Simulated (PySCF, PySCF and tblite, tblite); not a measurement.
**BrCH2CH2CH2F (C₃H₆BrF): conformers and averaged spectra**

Aim: find the conformers of BrCH2CH2CH2F (C₃H₆BrF) (`FCCCBr`), weigh them, and average their properties.

Computed with tblite 0.8.0 (tight binding) and PySCF 2.14.0 (DFT, with response routines of our own); each step states its level. Atoms count from 0 throughout.

## (1) The starting structure

11 atoms, charge 0, multiplicity 1; geometry from: MMFF94s geometry.

Bonds of the start (Å): C1–C2 1.50, C1–H5 1.10, C1–H6 1.10, C2–C3 1.52, C2–H7 1.10, C2–H8 1.10, C3–Br4 1.97, C3–H10 1.09, C3–H9 1.09, F0–C1 1.35.

## (2) GFN2-xTB relaxation, conformer 1

Job settings and geometry (Å):

```
{"job": {"xc": "GFN2-xTB", "basis": "xTB", "kind": "relax"}, "charge": 0, "multiplicity": 1}
F      1.119600     1.545500     0.571400
C      1.229200     0.222000     0.310600
C      0.124200    -0.213700    -0.610400
C     -1.263400     0.019000    -0.022300
Br    -1.666000    -1.346500     1.333500
H      1.211300    -0.315600     1.272100
H      2.210000     0.060700    -0.152500
H      0.192500     0.401200    -1.520100
H      0.259200    -1.260300    -0.904300
H     -1.368700     0.985400     0.474200
H     -2.042500    -0.095200    -0.778200
```

The run is started by

```console
OMP_NUM_THREADS=1 python ens_run.py task.json out
```

One launch serves the whole session.

Standard output:

```text
step      E/eV     max force
  0    -497.89904    0.958
  1    -497.91740    0.219
  2    -497.92023    0.182
  3    -497.92348    0.117
  4    -497.92456    0.097
  5    -497.92591    0.078
  6    -497.92655    0.064
  7    -497.92712    0.064
  8    -497.92759    0.057
  9    -497.92809    0.067
 10    -497.92852    0.075
 11    -497.92893    0.079
 12    -497.92934    0.061
 13    -497.92976    0.071
 14    -497.93013    0.059
 15    -497.93041    0.051
 16    -497.93067    0.057
 17    -497.93097    0.061
 18    -497.93133    0.072
 19    -497.93166    0.052
 20    -497.93190    0.043
 21    -497.93207    0.037
 22    -497.93207    0.037
 23    -497.93213    0.028
 24    -497.93227    0.024
 25    -497.93231    0.025
 26    -497.93242    0.026
 27    -497.93247    0.026
 28    -497.93255    0.025
 29    -497.93264    0.029
 30    -497.93275    0.028
 31    -497.93285    0.026
 32    -497.93292    0.022
 33    -497.93297    0.024
 34    -497.93302    0.019
 35    -497.93305    0.013
 36    -497.93307    0.011
 37    -497.93309    0.011
 38    -497.93311    0.014
 39    -497.93313    0.014
 40    -497.93315    0.016
 41    -497.93318    0.018
 42    -497.93321    0.018
 43    -497.93324    0.016
 44    -497.93327    0.013
 45    -497.93329    0.009
 46    -497.93330    0.008
 47    -497.93331    0.008
 48    -497.93331    0.006
 49    -497.93332    0.006
 50    -497.93332    0.006
 51    -497.93332    0.005
 52    -497.93333    0.004
 53    -497.93333    0.005
 54    -497.93333    0.004
```

Relaxing gained 0.034 eV and moved the atoms by 0.06 Å on average (rms).

GFN2-xTB relaxation, conformer 2:

Job settings and geometry (Å):

```
{"job": {"xc": "GFN2-xTB", "basis": "xTB", "kind": "relax"}, "charge": 0, "multiplicity": 1}
F     -1.438700     1.333400     0.386000
C     -1.345200     0.070300    -0.093400
C      0.014900    -0.505000     0.327400
C      1.135900     0.337100    -0.261400
Br     2.846400    -0.465700     0.242500
H     -1.461500     0.093500    -1.173700
H     -2.157200    -0.518600     0.339800
H      0.082800    -0.502800     1.422600
H      0.083700    -1.544900    -0.012800
H      1.105200     0.357200    -1.341200
H      1.139200     1.348200     0.138300
```

Standard output:

```text
step      E/eV     max force
  0    -497.89655    0.901
  1    -497.91165    0.208
  2    -497.91394    0.164
  3    -497.91608    0.148
  4    -497.91812    0.151
  5    -497.91916    0.079
  6    -497.91964    0.047
  7    -497.91999    0.052
  8    -497.92031    0.057
  9    -497.92052    0.047
 10    -497.92066    0.028
 11    -497.92066    0.028
 12    -497.92072    0.024
 13    -497.92080    0.013
 14    -497.92081    0.012
 15    -497.92086    0.012
 16    -497.92088    0.012
 17    -497.92090    0.012
 18    -497.92091    0.010
 19    -497.92094    0.013
 20    -497.92097    0.017
 21    -497.92100    0.016
 22    -497.92102    0.013
 23    -497.92105    0.012
 24    -497.92107    0.015
 25    -497.92110    0.016
 26    -497.92112    0.015
 27    -497.92115    0.018
 28    -497.92118    0.018
 29    -497.92121    0.017
 30    -497.92124    0.018
 31    -497.92125    0.011
 32    -497.92126    0.011
 33    -497.92127    0.010
 34    -497.92128    0.009
 35    -497.92129    0.007
 36    -497.92130    0.007
 37    -497.92131    0.008
 38    -497.92132    0.011
 39    -497.92133    0.011
 40    -497.92134    0.009
 41    -497.92135    0.007
 42    -497.92135    0.007
 43    -497.92136    0.007
 44    -497.92137    0.005
 45    -497.92137    0.003
```

Relaxing gained 0.025 eV and moved the atoms by 0.03 Å on average (rms).

**GFN2-xTB relaxation, conformer 3**

Job settings and geometry (Å):

```
{"job": {"xc": "GFN2-xTB", "basis": "xTB", "kind": "relax"}, "charge": 0, "multiplicity": 1}
F      2.402400    -0.206000    -0.200900
C      1.203500     0.410600     0.066800
C      0.096000    -0.572200    -0.235400
C     -1.293900     0.047300    -0.093100
Br    -1.740500     0.314400     1.796200
H      1.139800     1.305900    -0.543900
H      1.224900     0.699700     1.126300
H      0.218400    -0.901700    -1.270500
H      0.203200    -1.467800     0.384800
H     -1.384300     1.007700    -0.579000
H     -2.064100    -0.635300    -0.477200
```

Standard output:

```text
step      E/eV     max force
  0    -497.88358    0.785
  1    -497.89733    0.189
  2    -497.89999    0.168
  3    -497.90404    0.154
  4    -497.90506    0.104
  5    -497.90584    0.077
  6    -497.90626    0.056
  7    -497.90679    0.078
  8    -497.90723    0.064
  9    -497.90764    0.049
 10    -497.90804    0.055
 11    -497.90851    0.074
 12    -497.90904    0.077
 13    -497.90953    0.067
 14    -497.90991    0.063
 15    -497.91022    0.059
 16    -497.91060    0.065
 17    -497.91105    0.073
 18    -497.91148    0.078
 19    -497.91177    0.050
 20    -497.91193    0.039
 21    -497.91193    0.039
 22    -497.91199    0.036
 23    -497.91216    0.026
 24    -497.91222    0.031
 25    -497.91237    0.033
 26    -497.91247    0.038
 27    -497.91260    0.035
 28    -497.91272    0.034
 29    -497.91285    0.037
 30    -497.91297    0.028
 31    -497.91308    0.027
 32    -497.91317    0.024
 33    -497.91324    0.027
 34    -497.91330    0.025
 35    -497.91335    0.021
 36    -497.91340    0.019
 37    -497.91345    0.016
 38    -497.91349    0.018
 39    -497.91353    0.019
 40    -497.91356    0.019
 41    -497.91361    0.019
 42    -497.91367    0.026
 43    -497.91373    0.025
 44    -497.91380    0.026
 45    -497.91386    0.021
 46    -497.91390    0.016
 47    -497.91394    0.018
 48    -497.91396    0.017
 49    -497.91399    0.017
 50    -497.91402    0.016
 51    -497.91403    0.009
 52    -497.91404    0.007
 53    -497.91404    0.006
 54    -497.91405    0.012
 55    -497.91406    0.012
 56    -497.91406    0.008
 57    -497.91407    0.009
 58    -497.91407    0.008
 59    -497.91408    0.011
 60    -497.91409    0.013
 61    -497.91410    0.010
 62    -497.91411    0.008
 63    -497.91412    0.008
 64    -497.91413    0.013
 65    -497.91415    0.015
 66    -497.91417    0.012
 67    -497.91418    0.009
 68    -497.91419    0.007
 69    -497.91420    0.011
 70    -497.91420    0.009
 71    -497.91421    0.005
 72    -497.91421    0.004
```

Relaxing gained 0.031 eV and moved the atoms by 0.08 Å on average (rms).

## (3) GFN2-xTB relaxation, conformer 4

Job settings and geometry (Å):

```
{"job": {"xc": "GFN2-xTB", "basis": "xTB", "kind": "relax"}, "charge": 0, "multiplicity": 1}
F     -2.305900    -0.721800     0.238300
C     -1.301600     0.014900    -0.299900
C      0.003600    -0.393700     0.400000
C      1.167600     0.400200    -0.162600
Br     2.804300    -0.148300     0.756500
H     -1.530000     1.068200    -0.136800
H     -1.260800    -0.188900    -1.368400
H     -0.102700    -0.225200     1.481200
H      0.154800    -1.471500     0.269500
H      1.319500     0.202700    -1.215500
H      1.056600     1.466000     0.011900
```

Standard output:

```text
step      E/eV     max force
  0    -497.85210    0.711
  1    -497.86365    0.226
  2    -497.86606    0.158
  3    -497.86826    0.163
  4    -497.87045    0.151
  5    -497.87145    0.070
  6    -497.87180    0.042
  7    -497.87197    0.030
  8    -497.87197    0.030
  9    -497.87204    0.026
 10    -497.87213    0.022
 11    -497.87219    0.023
 12    -497.87224    0.016
 13    -497.87226    0.014
 14    -497.87228    0.013
 15    -497.87230    0.016
 16    -497.87233    0.013
 17    -497.87234    0.010
 18    -497.87236    0.009
 19    -497.87237    0.009
 20    -497.87238    0.012
 21    -497.87239    0.012
 22    -497.87241    0.009
 23    -497.87241    0.007
 24    -497.87242    0.005
 25    -497.87242    0.004
 26    -497.87243    0.006
 27    -497.87243    0.006
 28    -497.87243    0.005
 29    -497.87243    0.002
```

Relaxing gained 0.020 eV and moved the atoms by 0.02 Å on average (rms).

## (4) DFT optimisation, conformer 1: PBE0-D3(BJ)/def2-SVP

Job settings and geometry (Å):

```
{"job": {"kind": "geom", "xc": "PBE0", "basis": "def2-SVP", "d3": "d3bj", "grid": 1, "maxiter": 40}, "charge": 0, "multiplicity": 1}
F      1.179217     1.556516     0.566358
C      1.224229     0.205051     0.320537
C      0.111753    -0.183531    -0.643639
C     -1.264889    -0.006168    -0.027151
Br    -1.589347    -1.324924     1.380171
H      1.117128    -0.297600     1.287463
H      2.210311    -0.006141    -0.103564
H      0.175008     0.456374    -1.527830
H      0.261415    -1.219163    -0.953480
H     -1.365292     0.973648     0.438097
H     -2.054109    -0.151391    -0.762924
```

Standard output:

```text
step   0  E = -2790.92326064  max force = 0.018464
step   1  E = -2790.92439506  max force = 0.002837
step   2  E = -2790.92446781  max force = 0.000764
step   3  E = -2790.92447667  max force = 0.000397
optimisation converged
```

It took 22 s on 1 thread of Arm Neoverse V2, shared host; peak memory 0.51 GiB.

The energy fell by 0.033 eV, and the atoms moved 0.09 Å (root mean square).

## (5) DFT optimisation, conformer 2: PBE0-D3(BJ)/def2-SVP

Job settings and geometry (Å):

```
{"job": {"kind": "geom", "xc": "PBE0", "basis": "def2-SVP", "d3": "d3bj", "grid": 1, "maxiter": 40}, "charge": 0, "multiplicity": 1}
F     -1.489888     1.338464     0.413358
C     -1.338916     0.066567    -0.082017
C      0.010645    -0.505110     0.332546
C      1.144918     0.314066    -0.259145
Br     2.874874    -0.439638     0.238538
H     -1.430653     0.142333    -1.170823
H     -2.161872    -0.529817     0.323189
H      0.082867    -0.498925     1.422570
H      0.068742    -1.539752    -0.010733
H      1.113669     0.317594    -1.348545
H      1.131038     1.336889     0.115099
```

Standard output:

```text
step   0  E = -2790.92181419  max force = 0.012784
step   1  E = -2790.91989734  max force = 0.016994
step   2  E = -2790.92229492  max force = 0.007157
step   3  E = -2790.92258260  max force = 0.000999
step   4  E = -2790.92264487  max force = 0.000955
step   5  E = -2790.92270863  max force = 0.001795
step   6  E = -2790.92273590  max force = 0.001196
step   7  E = -2790.92274433  max force = 0.000290
optimisation converged
```

Run time: 43 s. Hardware: 1 thread of Arm Neoverse V2, shared host; peak memory 0.51 GiB.

The energy fell by 0.025 eV, and the atoms moved 0.03 Å (root mean square).

## (6) DFT optimisation, conformer 3: PBE0-D3(BJ)/def2-SVP

Job settings and geometry (Å):

```
{"job": {"kind": "geom", "xc": "PBE0", "basis": "def2-SVP", "d3": "d3bj", "grid": 1, "maxiter": 40}, "charge": 0, "multiplicity": 1}
F      2.417356    -0.149143    -0.198544
C      1.195681     0.395910     0.100661
C      0.088549    -0.583859    -0.272370
C     -1.289979     0.020106    -0.097572
Br    -1.656981     0.459412     1.773378
H      1.116794     1.327933    -0.470843
H      1.198672     0.613659     1.173768
H      0.210429    -0.869731    -1.320962
H      0.189470    -1.485253     0.336549
H     -1.395728     0.952283    -0.651493
H     -2.068838    -0.678647    -0.398535
```

Standard output:

```text
step   0  E = -2790.92123027  max force = 0.015640
step   1  E = -2790.92219592  max force = 0.002374
step   2  E = -2790.92222564  max force = 0.000718
step   3  E = -2790.92222784  max force = 0.000202
optimisation converged
```

It took 20 s on 1 thread of Arm Neoverse V2, shared host; peak memory 0.51 GiB.

Gain 0.027 eV; displacement 0.03 Å root mean square.

## (7) DFT optimisation, conformer 4: PBE0-D3(BJ)/def2-SVP

Job settings and geometry (Å):

```
{"job": {"kind": "geom", "xc": "PBE0", "basis": "def2-SVP", "d3": "d3bj", "grid": 1, "maxiter": 40}, "charge": 0, "multiplicity": 1}
F     -2.343737    -0.710028     0.217448
C     -1.295220     0.010094    -0.291719
C     -0.001567    -0.397225     0.405534
C      1.171103     0.388801    -0.148945
Br     2.830674    -0.128062     0.740431
H     -1.527914     1.067961    -0.127024
H     -1.258992    -0.199933    -1.366409
H     -0.103770    -0.216946     1.478371
H      0.158814    -1.468178     0.259722
H      1.320664     0.196770    -1.211093
H      1.055369     1.459415     0.017720
```

Standard output:

```text
step   0  E = -2790.91964882  max force = 0.010783
step   1  E = -2790.92035413  max force = 0.002377
step   2  E = -2790.92039963  max force = 0.000776
step   3  E = -2790.92040192  max force = 0.000280
optimisation converged
```

Run time: 20 s. Hardware: 1 thread of Arm Neoverse V2, shared host; peak memory 0.51 GiB.

Gain 0.020 eV; displacement 0.01 Å root mean square.

## (8) Shieldings, conformer 1: CAM-B3LYP/pcSseg-1

Job settings and geometry (Å):

```
{"job": {"xc": "CAM-B3LYP", "basis": "pcSseg-1", "kind": "nmr", "pop": true}, "charge": 0, "multiplicity": 1}
F      0.838340     1.851940     0.982906
C      0.985976     0.511102     0.713820
C     -0.011091     0.091813    -0.340302
C     -1.450372     0.354029     0.044795
Br    -2.041828    -0.771352     1.523332
H      0.826836    -0.051539     1.649261
H      2.017653     0.334506     0.366383
H      0.192823     0.658613    -1.265728
H      0.136712    -0.974243    -0.576368
H     -1.585923     1.390010     0.379249
H     -2.139125     0.144600    -0.782176
```

Standard output:

```text
coarse grid: 43008 points
cycle   1  E = -2791.6151367331  dE = -7.500e-01  |g| = 8.451e-01  |ddm| = 2.784e+00
cycle   2  E = -2791.6129821262  dE =  2.155e-03  |g| = 6.795e-01  |ddm| = 7.057e-01
cycle   3  E = -2791.6674347275  dE = -5.445e-02  |g| = 1.777e-01  |ddm| = 4.362e-01
cycle   4  E = -2791.6716644251  dE = -4.230e-03  |g| = 2.899e-02  |ddm| = 9.178e-02
cycle   5  E = -2791.6717462012  dE = -8.178e-05  |g| = 5.237e-03  |ddm| = 1.956e-02
cycle   6  E = -2791.6717519214  dE = -5.720e-06  |g| = 1.343e-03  |ddm| = 6.169e-03
final grid: 90536 points
cycle   7  E = -2791.6717487110  dE = -2.281e-07  |g| = 1.229e-03  |ddm| = 2.620e-03
cycle   8  E = -2791.6717487155  dE = -4.469e-09  |g| = 1.241e-03  |ddm| = 1.560e-03
cycle   9  E = -2791.6717490502  dE = -3.348e-07  |g| = 1.078e-04  |ddm| = 7.974e-04
cycle  10  E = -2791.6717490525  dE = -2.211e-09  |g| = 2.317e-05  |ddm| = 1.036e-04
cycle  11  E = -2791.6717490526  dE = -1.814e-10  |g| = 6.354e-06  |ddm| = 5.659e-05
converged SCF energy = -2791.6717490526

GIAO shielding tensors (ppm)
atom      isotropic    diamagn.    paramagn.     s11        s22        s33       span
  0 F      431.051     472.824     -41.773    382.432    444.243    466.478     84.046
  1 C      102.246     241.728    -139.482     66.540     78.282    161.916     95.376
  2 C      145.548     246.902    -101.354    137.551    146.263    152.830     15.278
  3 C      144.489     244.368     -99.879    109.663    145.462    178.342     68.679
  4 Br    2371.476    3122.289    -750.813   1845.722   2229.448   3039.257   1193.534
  5 H       26.427      28.227      -1.800     22.365     28.036     28.880      6.515
  6 H       26.888      28.144      -1.256     22.391     26.694     31.579      9.187
  7 H       29.230      29.863      -0.633     24.499     27.062     36.128     11.629
  8 H       29.992      30.125      -0.133     25.243     29.234     35.497     10.254
  9 H       27.688      28.282      -0.594     21.897     26.549     34.617     12.720
 10 H       27.998      28.259      -0.262     20.441     27.341     36.211     15.769
```

Wall time 16 s (1 thread of Arm Neoverse V2, shared host); peak memory 0.84 GiB.

This run: HOMO -9.23 eV, LUMO 1.33 eV; dipole 2.19 D.

## (9) Shieldings, conformer 2: CAM-B3LYP/pcSseg-1

Job settings and geometry (Å):

```
{"job": {"xc": "CAM-B3LYP", "basis": "pcSseg-1", "kind": "nmr", "pop": false}, "charge": 0, "multiplicity": 1}
F      0.269143     1.639200    -0.211405
C     -0.340946     0.587617    -0.851846
C     -0.740700    -0.475214     0.147329
C      0.452725    -1.020548     0.901434
Br    -0.069789    -2.368812     2.197937
H      0.365087     0.185747    -1.600508
H     -1.229182     0.967644    -1.384105
H     -1.465557    -0.050284     0.859938
H     -1.256562    -1.288398    -0.388582
H      1.176641    -1.505060     0.231878
H      0.964107    -0.228910     1.462611
```

Standard output:

```text
coarse grid: 43008 points
cycle   1  E = -2791.6129001135  dE = -7.481e-01  |g| = 8.484e-01  |ddm| = 2.800e+00
cycle   2  E = -2791.6099795198  dE =  2.921e-03  |g| = 6.869e-01  |ddm| = 7.140e-01
cycle   3  E = -2791.6661360940  dE = -5.616e-02  |g| = 1.771e-01  |ddm| = 4.365e-01
cycle   4  E = -2791.6703206842  dE = -4.185e-03  |g| = 2.991e-02  |ddm| = 9.085e-02
cycle   5  E = -2791.6704075435  dE = -8.686e-05  |g| = 5.107e-03  |ddm| = 2.031e-02
cycle   6  E = -2791.6704130028  dE = -5.459e-06  |g| = 1.272e-03  |ddm| = 6.168e-03
final grid: 90536 points
cycle   7  E = -2791.6703371010  dE = -2.057e-07  |g| = 1.164e-03  |ddm| = 2.403e-03
cycle   8  E = -2791.6703371079  dE = -6.942e-09  |g| = 1.175e-03  |ddm| = 1.445e-03
cycle   9  E = -2791.6703374009  dE = -2.930e-07  |g| = 1.043e-04  |ddm| = 7.349e-04
cycle  10  E = -2791.6703374028  dE = -1.894e-09  |g| = 2.211e-05  |ddm| = 9.048e-05
cycle  11  E = -2791.6703374030  dE = -1.619e-10  |g| = 5.284e-06  |ddm| = 5.375e-05
converged SCF energy = -2791.6703374030

GIAO shielding tensors (ppm)
atom      isotropic    diamagn.    paramagn.     s11        s22        s33       span
  0 F      425.107     474.632     -49.525    378.396    435.312    461.611     83.215
  1 C       98.298     240.214    -141.916     63.374     80.232    151.288     87.914
  2 C      142.777     247.645    -104.868    122.606    137.944    167.783     45.177
  3 C      144.215     243.823     -99.608    113.225    145.674    173.746     60.522
  4 Br    2305.851    3120.631    -814.780   1815.287   2065.097   3037.170   1221.883
  5 H       27.071      28.813      -1.743     22.726     27.425     31.062      8.336
  6 H       26.742      27.813      -1.071     22.267     26.828     31.132      8.865
  7 H       29.111      29.525      -0.414     24.501     29.521     33.312      8.810
  8 H       29.866      29.542       0.324     25.257     30.173     34.169      8.913
  9 H       28.304      28.600      -0.296     21.255     28.334     35.323     14.068
 10 H       27.788      28.575      -0.787     20.422     28.070     34.872     14.451
```

It took 15 s on 1 thread of Arm Neoverse V2, shared host; peak memory 0.91 GiB.

In short: HOMO -9.23 eV, LUMO 1.19 eV; dipole 2.10 D.

## (10) Shieldings, conformer 3: CAM-B3LYP/pcSseg-1

Job settings and geometry (Å):

```
{"job": {"xc": "CAM-B3LYP", "basis": "pcSseg-1", "kind": "nmr", "pop": false}, "charge": 0, "multiplicity": 1}
F      2.480417    -0.167389    -0.276323
C      1.282812     0.422924     0.035601
C      0.148983    -0.523034    -0.294055
C     -1.228203     0.065739    -0.095603
Br    -1.606006     0.505003     1.767597
H      1.188610     1.360058    -0.542480
H      1.280220     0.680544     1.107608
H      0.238787    -0.814225    -1.355318
H      0.260016    -1.444702     0.299002
H     -1.364102     1.002297    -0.653943
H     -2.013132    -0.638314    -0.396516
```

Standard output:

```text
coarse grid: 43008 points
cycle   1  E = -2791.6114068379  dE = -7.479e-01  |g| = 8.478e-01  |ddm| = 2.783e+00
cycle   2  E = -2791.6074086331  dE =  3.998e-03  |g| = 6.881e-01  |ddm| = 7.667e-01
cycle   3  E = -2791.6647723442  dE = -5.736e-02  |g| = 1.795e-01  |ddm| = 4.797e-01
cycle   4  E = -2791.6692112047  dE = -4.439e-03  |g| = 2.994e-02  |ddm| = 9.860e-02
cycle   5  E = -2791.6692959902  dE = -8.479e-05  |g| = 5.177e-03  |ddm| = 2.026e-02
cycle   6  E = -2791.6693014412  dE = -5.451e-06  |g| = 1.281e-03  |ddm| = 6.608e-03
final grid: 90536 points
cycle   7  E = -2791.6692873188  dE = -2.388e-07  |g| = 1.134e-03  |ddm| = 2.807e-03
cycle   8  E = -2791.6692873467  dE = -2.790e-08  |g| = 1.151e-03  |ddm| = 1.763e-03
cycle   9  E = -2791.6692876044  dE = -2.577e-07  |g| = 9.587e-05  |ddm| = 8.454e-04
cycle  10  E = -2791.6692876062  dE = -1.803e-09  |g| = 3.178e-05  |ddm| = 8.825e-05
cycle  11  E = -2791.6692876064  dE = -2.478e-10  |g| = 7.474e-06  |ddm| = 5.188e-05
converged SCF energy = -2791.6692876064

GIAO shielding tensors (ppm)
atom      isotropic    diamagn.    paramagn.     s11        s22        s33       span
  0 F      425.896     470.456     -44.560    390.569    424.030    463.089     72.520
  1 C       97.621     242.168    -144.547     58.257     74.559    160.047    101.790
  2 C      146.642     246.375     -99.733    132.487    142.114    165.325     32.838
  3 C      144.988     244.928     -99.940    114.873    148.366    171.725     56.852
  4 Br    2329.450    3122.392    -792.941   1823.846   2146.649   3017.856   1194.010
  5 H       27.064      28.659      -1.595     22.590     29.089     29.512      6.922
  6 H       26.431      28.336      -1.905     20.880     26.767     31.645     10.765
  7 H       29.397      29.543      -0.146     24.878     27.767     35.546     10.668
  8 H       29.283      29.487      -0.204     25.632     28.826     33.391      7.759
  9 H       28.294      28.968      -0.674     21.719     27.421     35.742     14.024
 10 H       27.901      28.316      -0.416     20.639     27.336     35.727     15.087
```

Run time: 15 s. Hardware: 1 thread of Arm Neoverse V2, shared host; peak memory 0.84 GiB.

This run: HOMO -9.37 eV, LUMO 1.10 eV; dipole 1.90 D.

(Continued in part 2 of 2.)
